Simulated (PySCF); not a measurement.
# diboron tetrafluoride (B2F4): spin-spin couplings at several levels of theory

How much do the spin-spin couplings of diboron tetrafluoride (B2F4) (`FB(F)B(F)F`) depend on the level of theory, and what does each level cost?

Programs: PySCF 2.14.0, with density-fitted response routines of our own. Each step states its level of theory. These are calculated values for one molecule in the gas phase, unless marked as measured. Atoms count from 0, in the outputs and in this text.

### Step 1. Starting geometry

6 atoms, charge 0, multiplicity 1; geometry from: GFN2-xTB. The atoms were then displaced at random by about 0.01 Å, so the start is not that level's minimum.

Bonds of the start (Å): F0–B1 1.32, B1–F2 1.33, B1–B3 1.76, B3–F4 1.29, B3–F5 1.29.

### Step 2. Optimising the geometry at PBE0-D3(BJ)/def2-SVP

Job settings and geometry (Å):

```
{"job": {"xc": "PBE0", "basis": "def2-SVP", "d3": "d3bj", "grid": 1, "shake": 0.01, "kind": "geom"}, "charge": 0, "multiplicity": 1}
F     -1.561770    -1.028160     0.458550
B     -0.854260    -0.074150    -0.116120
F     -1.580090     0.740330    -0.874780
B      0.882590     0.073550     0.101840
F      1.403830     0.754970     1.066560
F      1.733870    -0.496560    -0.680710
```

The run is started by

```sh
$ OMP_NUM_THREADS=1 python probes_run.py task.json out
```

This one command runs all jobs of the session in turn.

What it wrote:

```text
step   0  E = -448.50868670  max force = 0.031883
step   1  E = -448.50834447  max force = 0.017239
step   2  E = -448.51052047  max force = 0.009367
step   3  E = -448.51099536  max force = 0.006320
step   4  E = -448.51129064  max force = 0.004663
step   5  E = -448.51135713  max force = 0.002190
step   6  E = -448.51139524  max force = 0.000680
step   7  E = -448.51140325  max force = 0.000384
optimisation converged
```

It took 16 s on 1 thread of Arm Neoverse V1, shared host; peak memory 0.35 GiB.

Step by step: (the energy doesn't fall at every step)

```tsv
step	energy from step 0 (eV)	largest force component (eV/Å)
0	0.0000	1.6395
1	0.0093	0.8865
2	-0.0499	0.4817
3	-0.0628	0.3250
4	-0.0709	0.2398
5	-0.0727	0.1126
6	-0.0737	0.0350
7	-0.0739	0.0197
```

Close pairs (by a distance rule), those that changed most:

```tsv
bond	before (Å)	after (Å)	change (Å)
B1–B3	1.757	1.723	-0.034
B3–F5	1.289	1.318	+0.029
B3–F4	1.291	1.318	+0.027
B1–F2	1.329	1.318	-0.011
F0–B1	1.319	1.318	-0.001
```

The end geometry stands in the next job.

```tsv
at the end point	value
point group (found at 0.08 Å tolerance)	D2d
rotational constants (GHz, main isotopes)	5.282, 2.050, 2.034
dipole moment (D)	0.01
```

### Step 3. Indirect couplings: LDA/pcJ-1

Job settings and geometry (Å):

```
{"job": {"kind": "j", "xc": "LDA", "basis": "pcJ-1"}, "charge": 0, "multiplicity": 1}
F     -0.698876    -1.502221     0.964731
B     -0.713983    -0.442346     0.180954
F     -1.885111    -0.082314    -0.305059
B      0.722786     0.431652    -0.193237
F      1.145622     1.428317     0.558995
F      1.451284     0.137649    -1.251313
```

Method: LDA/pcJ-1 indirect spin-spin coupling, non-relativistic, gas phase.

What it wrote:

```text
coarse grid: 6520 points
cycle   1  E = -446.1639824428  dE =  5.795e-01  |g| = 7.824e-01  |ddm| = 2.331e+00
cycle   2  E = -445.8569501361  dE =  3.070e-01  |g| = 1.659e+00  |ddm| = 1.040e+00
cycle   3  E = -446.2528760755  dE = -3.959e-01  |g| = 4.597e-02  |ddm| = 7.155e-01
cycle   4  E = -446.2532982463  dE = -4.222e-04  |g| = 2.606e-02  |ddm| = 7.071e-02
cycle   5  E = -446.2534551082  dE = -1.569e-04  |g| = 2.682e-03  |ddm| = 2.068e-02
cycle   6  E = -446.2534559941  dE = -8.859e-07  |g| = 9.927e-04  |ddm| = 1.347e-03
final grid: 68832 points
cycle   7  E = -446.2518134770  dE = -2.142e-04  |g| = 1.057e-02  |ddm| = 1.693e-02
cycle   8  E = -446.2517816909  dE =  3.179e-05  |g| = 1.760e-02  |ddm| = 1.014e-02
cycle   9  E = -446.2518239802  dE = -4.229e-05  |g| = 2.203e-03  |ddm| = 7.972e-03
cycle  10  E = -446.2518246365  dE = -6.563e-07  |g| = 7.596e-04  |ddm| = 1.119e-03
cycle  11  E = -446.2518247192  dE = -8.263e-08  |g| = 5.639e-05  |ddm| = 3.455e-04
cycle  12  E = -446.2518247197  dE = -5.348e-10  |g| = 1.042e-05  |ddm| = 4.298e-05
converged SCF energy = -446.2518247197

Indirect spin-spin couplings (Hz)
  i      j    bonds     total        FC       PSO       DSO        SD
  0 F    1 B    1   -220.739  -158.605   -63.586     0.876     0.576
  0 F    2 F    2   -402.137   -51.952  -354.612    -1.096     5.523
  0 F    3 B    2     74.588    71.298     1.970     0.178     1.142
  0 F    4 F    3     26.919    19.538    12.993    -0.589    -5.023
  0 F    5 F    3     28.327    20.049    14.049    -0.607    -5.164
  1 B    2 F    1   -220.815  -158.598   -63.662     0.877     0.568
  1 B    3 B    1    135.294   134.477    -0.223     0.577     0.463
  1 B    4 F    2     74.653    71.371     1.971     0.179     1.132
  1 B    5 F    2     74.756    71.500     1.981     0.181     1.094
  2 F    3 B    2     74.671    71.427     1.977     0.182     1.085
  2 F    4 F    3     28.113    19.981    13.997    -0.605    -5.260
  2 F    5 F    3     26.321    19.351    13.065    -0.582    -5.513
  3 B    4 F    1   -220.818  -158.702   -63.567     0.877     0.575
  3 B    5 F    1   -220.595  -158.362   -63.676     0.876     0.567
  4 F    5 F    2   -402.086   -52.068  -354.423    -1.097     5.501
```

Wall time 7 s (1 thread of Arm Neoverse V1, shared host); peak memory 0.49 GiB.

A choice of the couplings up to four bonds, sorted by the number of bonds, with means over like pairs; isotopes 11B, 19F:

```tsv
pair	bonds	J (Hz)	Fermi contact (Hz)	dihedral (°)
F0–B1	1	-220.7	-158.6	–
B1–B3	1	135.3	134.5	–
F0–F2	2	-402.1	-52.0	–
F0–B3	2	74.7	71.4	–
F0–F4	3	27.4	19.7	-89
```

Quadrupole couplings from the field gradients of the same density:

```tsv
atom	isotope	eQq/h (MHz)	η
B1	11B	3.111	0.68
B3	11B	3.110	0.68
```

### Step 4. Indirect couplings: PBE/pcJ-1

Settings changed since step 3:

```diff
@@ -1,2 +1,2 @@
-{"job": {"kind": "j", "xc": "LDA", "basis": "pcJ-1"}, "charge": 0, "multiplicity": 1}
+{"job": {"kind": "j", "xc": "PBE", "basis": "pcJ-1"}, "charge": 0, "multiplicity": 1}
 F     -0.698876    -1.502221     0.964731
```

Method: PBE/pcJ-1 indirect spin-spin coupling, non-relativistic, gas phase.

What it wrote:

```text
coarse grid: 6520 points
cycle   1  E = -448.6921158369  dE =  6.263e-01  |g| = 8.408e-01  |ddm| = 2.325e+00
cycle   2  E = -448.3578491132  dE =  3.343e-01  |g| = 1.731e+00  |ddm| = 1.122e+00
cycle   3  E = -448.7941131155  dE = -4.363e-01  |g| = 5.446e-02  |ddm| = 7.775e-01
cycle   4  E = -448.7948229017  dE = -7.098e-04  |g| = 2.346e-02  |ddm| = 7.522e-02
cycle   5  E = -448.7949427706  dE = -1.199e-04  |g| = 2.945e-03  |ddm| = 1.753e-02
cycle   6  E = -448.7949437977  dE = -1.027e-06  |g| = 1.205e-03  |ddm| = 1.513e-03
final grid: 68832 points
cycle   7  E = -448.8570413571  dE = -3.333e-04  |g| = 5.062e-03  |ddm| = 1.852e-02
cycle   8  E = -448.8570386624  dE =  2.695e-06  |g| = 6.133e-03  |ddm| = 4.842e-03
cycle   9  E = -448.8570429635  dE = -4.301e-06  |g| = 2.357e-03  |ddm| = 3.635e-03
cycle  10  E = -448.8570437939  dE = -8.304e-07  |g| = 4.436e-04  |ddm| = 1.292e-03
cycle  11  E = -448.8570438151  dE = -2.117e-08  |g| = 2.065e-04  |ddm| = 2.846e-04
cycle  12  E = -448.8570438222  dE = -7.100e-09  |g| = 1.732e-05  |ddm| = 1.117e-04
cycle  13  E = -448.8570438222  dE = -4.911e-11  |g| = 3.376e-06  |ddm| = 1.083e-05
converged SCF energy = -448.8570438222

Indirect spin-spin couplings (Hz)
  i      j    bonds     total        FC       PSO       DSO        SD
  0 F    1 B    1   -218.589  -158.641   -61.038     0.879     0.211
  0 F    2 F    2   -345.435   -11.138  -338.050    -1.093     4.846
  0 F    3 B    2     82.496    79.184     1.926     0.178     1.209
  0 F    4 F    3     29.855    22.946    13.369    -0.589    -5.872
  0 F    5 F    3     31.393    23.620    14.394    -0.607    -6.014
  1 B    2 F    1   -218.618  -158.587   -61.111     0.879     0.201
  1 B    3 B    1    156.874   155.996    -0.234     0.575     0.537
  1 B    4 F    2     82.531    79.229     1.927     0.178     1.197
  1 B    5 F    2     82.695    79.423     1.936     0.181     1.155
  2 F    3 B    2     82.558    79.302     1.932     0.181     1.143
  2 F    4 F    3     31.129    23.520    14.344    -0.605    -6.130
  2 F    5 F    3     29.263    22.790    13.445    -0.582    -6.391
  3 B    4 F    1   -218.727  -158.797   -61.021     0.879     0.212
  3 B    5 F    1   -218.255  -158.208   -61.125     0.879     0.199
  4 F    5 F    2   -345.231   -11.083  -337.876    -1.094     4.821
```

It took 13 s on 1 thread of Arm Neoverse V1, shared host; peak memory 0.44 GiB.

In short: J(F0,F2) -345.3 Hz, J(F0,B1) -218.5 Hz, J(B1,B3) 156.9 Hz (means over like pairs).

### Step 5. J couplings: KT2/pcJ-1

Settings changed since step 4:

```diff
@@ -1,2 +1,2 @@
-{"job": {"kind": "j", "xc": "PBE", "basis": "pcJ-1"}, "charge": 0, "multiplicity": 1}
+{"job": {"kind": "j", "xc": "KT2", "basis": "pcJ-1"}, "charge": 0, "multiplicity": 1}
 F     -0.698876    -1.502221     0.964731
```

With the program's defaults for keys left out, this is: KT2/pcJ-1 indirect spin-spin coupling, non-relativistic, gas phase.

What it wrote:

```text
coarse grid: 6520 points
cycle   1  E = -455.0925184670  dE =  7.151e-01  |g| = 1.174e+00  |ddm| = 2.317e+00
cycle   2  E = -454.4726851350  dE =  6.198e-01  |g| = 2.322e+00  |ddm| = 1.539e+00
cycle   3  E = -455.2833401091  dE = -8.107e-01  |g| = 1.019e-01  |ddm| = 1.114e+00
cycle   4  E = -455.2858662471  dE = -2.526e-03  |g| = 2.658e-02  |ddm| = 1.136e-01
cycle   5  E = -455.2860182201  dE = -1.520e-04  |g| = 4.528e-03  |ddm| = 2.200e-02
cycle   6  E = -455.2860206422  dE = -2.422e-06  |g| = 1.889e-03  |ddm| = 2.445e-03
final grid: 68832 points
cycle   7  E = -455.4463099864  dE = -8.081e-04  |g| = 6.284e-02  |ddm| = 3.927e-02
cycle   8  E = -455.4449715547  dE =  1.338e-03  |g| = 1.134e-01  |ddm| = 7.239e-02
cycle   9  E = -455.4468380180  dE = -1.866e-03  |g| = 2.984e-03  |ddm| = 4.943e-02
cycle  10  E = -455.4468394056  dE = -1.388e-06  |g| = 1.289e-03  |ddm| = 2.207e-03
cycle  11  E = -455.4468396407  dE = -2.351e-07  |g| = 4.475e-04  |ddm| = 7.818e-04
cycle  12  E = -455.4468396742  dE = -3.346e-08  |g| = 3.254e-05  |ddm| = 2.617e-04
cycle  13  E = -455.4468396744  dE = -1.660e-10  |g| = 8.138e-06  |ddm| = 2.483e-05
converged SCF energy = -455.4468396744

Indirect spin-spin couplings (Hz)
  i      j    bonds     total        FC       PSO       DSO        SD
  0 F    1 B    1   -247.512  -192.023   -56.703     0.877     0.338
  0 F    2 F    2   -371.306   -52.277  -327.523    -1.098     9.592
  0 F    3 B    2     74.042    70.724     1.994     0.177     1.147
  0 F    4 F    3     27.599    19.303    16.216    -0.591    -7.329
  0 F    5 F    3     28.849    19.724    17.232    -0.609    -7.498
  1 B    2 F    1   -247.492  -191.928   -56.770     0.877     0.328
  1 B    3 B    1    141.348   140.544    -0.250     0.575     0.479
  1 B    4 F    2     74.107    70.798     1.996     0.178     1.136
  1 B    5 F    2     74.211    70.935     2.004     0.181     1.091
  2 F    3 B    2     74.126    70.864     2.001     0.181     1.081
  2 F    4 F    3     28.620    19.661    17.182    -0.607    -7.616
  2 F    5 F    3     26.970    19.180    16.307    -0.584    -7.933
  3 B    4 F    1   -247.590  -192.117   -56.686     0.877     0.336
  3 B    5 F    1   -247.312  -191.734   -56.783     0.877     0.328
  4 F    5 F    2   -371.324   -52.436  -327.354    -1.099     9.566
```

Run time: 13 s. Hardware: 1 thread of Arm Neoverse V1, shared host; peak memory 0.44 GiB.

Key values: J(F0,F2) -371.3 Hz, J(F0,B1) -247.5 Hz, J(B1,B3) 141.3 Hz (means over like pairs).

### Step 6. Indirect couplings: PBE0/pcJ-1

Settings changed since step 5:

```diff
@@ -1,2 +1,2 @@
-{"job": {"kind": "j", "xc": "KT2", "basis": "pcJ-1"}, "charge": 0, "multiplicity": 1}
+{"job": {"kind": "j", "xc": "PBE0", "basis": "pcJ-1"}, "charge": 0, "multiplicity": 1}
 F     -0.698876    -1.502221     0.964731
```

With the program's defaults for keys left out, this is: PBE0/pcJ-1 indirect spin-spin coupling, non-relativistic, gas phase.

What it wrote:

```text
coarse grid: 6520 points
cycle   1  E = -448.7048703871  dE =  6.574e-01  |g| = 8.260e-01  |ddm| = 2.258e+00
cycle   2  E = -448.5749557260  dE =  1.299e-01  |g| = 1.282e+00  |ddm| = 8.771e-01
cycle   3  E = -448.8108817839  dE = -2.359e-01  |g| = 1.585e-02  |ddm| = 5.305e-01
cycle   4  E = -448.8109190231  dE = -3.724e-05  |g| = 4.727e-03  |ddm| = 1.242e-02
cycle   5  E = -448.8109218460  dE = -2.823e-06  |g| = 5.390e-04  |ddm| = 2.360e-03
final grid: 68832 points
cycle   6  E = -448.8572768122  dE = -1.917e-04  |g| = 4.230e-03  |ddm| = 1.416e-02
cycle   7  E = -448.8572766608  dE =  1.513e-07  |g| = 3.694e-03  |ddm| = 2.740e-03
cycle   8  E = -448.8572781586  dE = -1.498e-06  |g| = 1.042e-03  |ddm| = 1.804e-03
cycle   9  E = -448.8572783190  dE = -1.603e-07  |g| = 1.663e-04  |ddm| = 5.434e-04
cycle  10  E = -448.8572783234  dE = -4.429e-09  |g| = 5.719e-05  |ddm| = 1.060e-04
cycle  11  E = -448.8572783239  dE = -4.555e-10  |g| = 1.090e-05  |ddm| = 2.830e-05
converged SCF energy = -448.8572783239

Indirect spin-spin couplings (Hz)
  i      j    bonds     total        FC       PSO       DSO        SD
  0 F    1 B    1   -176.251  -117.587   -58.983     0.874    -0.554
  0 F    2 F    2   -245.663    56.701  -305.332    -1.092     4.060
  0 F    3 B    2     79.964    76.979     1.611     0.177     1.197
  0 F    4 F    3     25.012    20.333    10.566    -0.589    -5.299
  0 F    5 F    3     26.590    21.243    11.349    -0.607    -5.394
  1 B    2 F    1   -176.380  -117.638   -59.054     0.874    -0.562
  1 B    3 B    1    160.747   159.764    -0.194     0.572     0.604
  1 B    4 F    2     80.015    77.039     1.613     0.177     1.186
  1 B    5 F    2     80.122    77.174     1.621     0.180     1.147
  2 F    3 B    2     80.002    77.067     1.618     0.180     1.137
  2 F    4 F    3     26.344    21.127    11.316    -0.605    -5.494
  2 F    5 F    3     24.475    20.145    10.670    -0.582    -5.758
  3 B    4 F    1   -176.386  -117.739   -58.966     0.874    -0.554
  3 B    5 F    1   -176.030  -117.273   -59.067     0.874    -0.563
  4 F    5 F    2   -245.538    56.695  -305.176    -1.093     4.036
```

It took 16 s on 1 thread of Arm Neoverse V1, shared host; peak memory 0.74 GiB.

This run: J(F0,F2) -245.6 Hz, J(F0,B1) -176.3 Hz, J(B1,B3) 160.7 Hz (means over like pairs).

### Step 7. J couplings: B97-2/pcJ-1

Settings changed since step 6:

```diff
@@ -1,2 +1,2 @@
-{"job": {"kind": "j", "xc": "PBE0", "basis": "pcJ-1"}, "charge": 0, "multiplicity": 1}
+{"job": {"kind": "j", "xc": "B97-2", "basis": "pcJ-1"}, "charge": 0, "multiplicity": 1}
 F     -0.698876    -1.502221     0.964731
```

With the program's defaults for keys left out, this is: B97-2/pcJ-1 indirect spin-spin coupling, non-relativistic, gas phase.

What it wrote:

```text
coarse grid: 6520 points
cycle   1  E = -449.0096002577  dE =  6.632e-01  |g| = 9.075e-01  |ddm| = 2.271e+00
cycle   2  E = -448.8333761171  dE =  1.762e-01  |g| = 1.447e+00  |ddm| = 9.795e-01
cycle   3  E = -449.1345831891  dE = -3.012e-01  |g| = 1.617e-02  |ddm| = 6.083e-01
cycle   4  E = -449.1346223001  dE = -3.911e-05  |g| = 6.069e-03  |ddm| = 1.642e-02
cycle   5  E = -449.1346293353  dE = -7.035e-06  |g| = 7.329e-04  |ddm| = 4.237e-03
final grid: 68832 points
cycle   6  E = -449.1679609033  dE = -2.101e-04  |g| = 2.200e-02  |ddm| = 1.993e-02
cycle   7  E = -449.1678994395  dE =  6.146e-05  |g| = 2.988e-02  |ddm| = 1.932e-02
cycle   8  E = -449.1680174391  dE = -1.180e-04  |g| = 1.328e-03  |ddm| = 1.214e-02
cycle   9  E = -449.1680177653  dE = -3.262e-07  |g| = 2.140e-04  |ddm| = 9.102e-04
cycle  10  E = -449.1680177718  dE = -6.470e-09  |g| = 1.045e-04  |ddm| = 1.508e-04
cycle  11  E = -449.1680177733  dE = -1.528e-09  |g| = 1.576e-05  |ddm| = 4.927e-05
cycle  12  E = -449.1680177733  dE = -3.286e-11  |g| = 8.450e-07  |ddm| = 6.988e-06
converged SCF energy = -449.1680177733

Indirect spin-spin couplings (Hz)
  i      j    bonds     total        FC       PSO       DSO        SD
  0 F    1 B    1   -172.415  -116.188   -56.885     0.872    -0.215
  0 F    2 F    2   -263.701    23.494  -291.219    -1.092     5.116
  0 F    3 B    2     77.685    74.863     1.587     0.177     1.057
  0 F    4 F    3     23.136    18.240    10.207    -0.589    -4.722
  0 F    5 F    3     24.591    19.037    10.969    -0.607    -4.808
  1 B    2 F    1   -172.461  -116.159   -56.953     0.873    -0.222
  1 B    3 B    1    165.047   164.149    -0.199     0.571     0.526
  1 B    4 F    2     77.765    74.950     1.589     0.177     1.049
  1 B    5 F    2     77.749    74.960     1.597     0.180     1.012
  2 F    3 B    2     77.698    74.920     1.594     0.180     1.004
  2 F    4 F    3     24.377    18.941    10.937    -0.605    -4.896
  2 F    5 F    3     22.630    18.062    10.306    -0.582    -5.156
  3 B    4 F    1   -172.439  -116.225   -56.870     0.873    -0.217
  3 B    5 F    1   -172.310  -115.994   -56.967     0.873    -0.221
  4 F    5 F    2   -263.805    23.278  -291.074    -1.093     5.085
```

Wall time 16 s (1 thread of Arm Neoverse V1, shared host); peak memory 0.71 GiB.

In short: J(F0,F2) -263.8 Hz, J(F0,B1) -172.4 Hz, J(B1,B3) 165.0 Hz (means over like pairs).

### Step 8. Indirect couplings: CAM-B3LYP/pcJ-1

Settings changed since step 7:

```diff
@@ -1,2 +1,2 @@
-{"job": {"kind": "j", "xc": "B97-2", "basis": "pcJ-1"}, "charge": 0, "multiplicity": 1}
+{"job": {"kind": "j", "xc": "CAM-B3LYP", "basis": "pcJ-1"}, "charge": 0, "multiplicity": 1}
 F     -0.698876    -1.502221     0.964731
```

With the program's defaults for keys left out, this is: CAM-B3LYP/pcJ-1 indirect spin-spin coupling, non-relativistic, gas phase.

What it wrote:

```text
coarse grid: 6520 points
cycle   1  E = -449.0093601398  dE =  7.068e-01  |g| = 9.276e-01  |ddm| = 2.167e+00
cycle   2  E = -448.9388539872  dE =  7.051e-02  |g| = 1.254e+00  |ddm| = 8.956e-01
cycle   3  E = -449.1517353990  dE = -2.129e-01  |g| = 3.555e-02  |ddm| = 4.762e-01
cycle   4  E = -449.1520134138  dE = -2.780e-04  |g| = 9.873e-03  |ddm| = 3.424e-02
cycle   5  E = -449.1520356995  dE = -2.229e-05  |g| = 1.065e-03  |ddm| = 9.901e-03
cycle   6  E = -449.1520360948  dE = -3.953e-07  |g| = 3.117e-04  |ddm| = 1.471e-03
final grid: 68832 points
cycle   7  E = -449.1947095856  dE = -2.061e-04  |g| = 4.045e-03  |ddm| = 1.085e-02
cycle   8  E = -449.1947095382  dE =  4.739e-08  |g| = 3.419e-03  |ddm| = 2.343e-03
cycle   9  E = -449.1947109511  dE = -1.413e-06  |g| = 8.281e-04  |ddm| = 1.550e-03
cycle  10  E = -449.1947110379  dE = -8.683e-08  |g| = 5.000e-05  |ddm| = 2.938e-04
cycle  11  E = -449.1947110383  dE = -3.656e-10  |g| = 2.581e-05  |ddm| = 3.992e-05
converged SCF energy = -449.1947110383

Indirect spin-spin couplings (Hz)
  i      j    bonds     total        FC       PSO       DSO        SD
  0 F    1 B    1   -168.418  -108.484   -60.335     0.868    -0.467
  0 F    2 F    2   -248.649    54.018  -305.956    -1.093     4.381
  0 F    3 B    2     81.794    78.794     1.573     0.176     1.251
  0 F    4 F    3     24.601    19.331    10.649    -0.588    -4.790
  0 F    5 F    3     26.179    20.275    11.374    -0.607    -4.864
  1 B    2 F    1   -168.582  -108.569   -60.408     0.869    -0.474
  1 B    3 B    1    162.674   161.667    -0.175     0.570     0.612
  1 B    4 F    2     81.865    78.872     1.574     0.177     1.242
  1 B    5 F    2     81.930    78.963     1.583     0.179     1.205
  2 F    3 B    2     81.832    78.877     1.579     0.180     1.196
  2 F    4 F    3     25.931    20.148    11.343    -0.604    -4.956
  2 F    5 F    3     24.023    19.087    10.754    -0.581    -5.237
  3 B    4 F    1   -168.537  -108.620   -60.319     0.869    -0.467
  3 B    5 F    1   -168.273  -108.245   -60.422     0.868    -0.474
  4 F    5 F    2   -248.607    53.934  -305.807    -1.094     4.361
```

Run time: 20 s. Hardware: 1 thread of Arm Neoverse V1, shared host; peak memory 0.77 GiB.

This run: J(F0,F2) -248.6 Hz, J(F0,B1) -168.5 Hz, J(B1,B3) 162.7 Hz (means over like pairs).

### Step 9. Indirect couplings: BHandHLYP/pcJ-1

Settings changed since step 8:

```diff
@@ -1,2 +1,2 @@
-{"job": {"kind": "j", "xc": "CAM-B3LYP", "basis": "pcJ-1"}, "charge": 0, "multiplicity": 1}
+{"job": {"kind": "j", "xc": "BHandHLYP", "basis": "pcJ-1"}, "charge": 0, "multiplicity": 1}
 F     -0.698876    -1.502221     0.964731
```

With the program's defaults for keys left out, this is: BHandHLYP/pcJ-1 indirect spin-spin coupling, non-relativistic, gas phase.

What it wrote:

```text
coarse grid: 6520 points
cycle   1  E = -448.9856294869  dE =  6.875e-01  |g| = 8.693e-01  |ddm| = 2.192e+00
cycle   2  E = -448.9668511752  dE =  1.878e-02  |g| = 1.022e+00  |ddm| = 8.014e-01
cycle   3  E = -449.1121694211  dE = -1.453e-01  |g| = 3.045e-02  |ddm| = 4.056e-01
cycle   4  E = -449.1123960803  dE = -2.267e-04  |g| = 9.445e-03  |ddm| = 3.394e-02
cycle   5  E = -449.1124156708  dE = -1.959e-05  |g| = 9.351e-04  |ddm| = 8.803e-03
cycle   6  E = -449.1124159142  dE = -2.434e-07  |g| = 1.678e-04  |ddm| = 1.053e-03
final grid: 68832 points
cycle   7  E = -449.1403623875  dE = -9.202e-05  |g| = 2.466e-03  |ddm| = 8.106e-03
cycle   8  E = -449.1403626593  dE = -2.718e-07  |g| = 1.400e-03  |ddm| = 1.223e-03
cycle   9  E = -449.1403628682  dE = -2.088e-07  |g| = 6.227e-04  |ddm| = 7.727e-04
cycle  10  E = -449.1403629192  dE = -5.098e-08  |g| = 3.270e-05  |ddm| = 2.303e-04
cycle  11  E = -449.1403629193  dE = -1.813e-10  |g| = 1.088e-05  |ddm| = 2.464e-05
converged SCF energy = -449.1403629193

Indirect spin-spin couplings (Hz)
  i      j    bonds     total        FC       PSO       DSO        SD
  0 F    1 B    1   -125.882   -68.438   -57.387     0.864    -0.921
  0 F    2 F    2   -143.398   130.075  -275.607    -1.091     3.225
  0 F    3 B    2     82.339    79.548     1.403     0.176     1.212
  0 F    4 F    3     23.253    19.289     9.141    -0.588    -4.590
  0 F    5 F    3     24.974    20.465     9.756    -0.606    -4.641
  1 B    2 F    1   -126.115   -68.600   -57.454     0.865    -0.927
  1 B    3 B    1    171.614   170.541    -0.153     0.567     0.658
  1 B    4 F    2     82.414    79.631     1.404     0.176     1.203
  1 B    5 F    2     82.451    79.694     1.412     0.179     1.166
  2 F    3 B    2     82.350    79.606     1.409     0.179     1.157
  2 F    4 F    3     24.744    20.343     9.733    -0.604    -4.728
  2 F    5 F    3     22.734    19.060     9.260    -0.581    -5.005
  3 B    4 F    1   -126.014   -68.587   -57.371     0.865    -0.922
  3 B    5 F    1   -125.773   -68.241   -57.468     0.865    -0.928
  4 F    5 F    2   -143.382   129.983  -275.479    -1.092     3.207
```

Wall time 17 s (1 thread of Arm Neoverse V1, shared host); peak memory 0.71 GiB.

Key values: J(B1,B3) 171.6 Hz, J(F0,F2) -143.4 Hz, J(F0,B1) -125.9 Hz (means over like pairs).

(Part 1 of 2 ends here.)
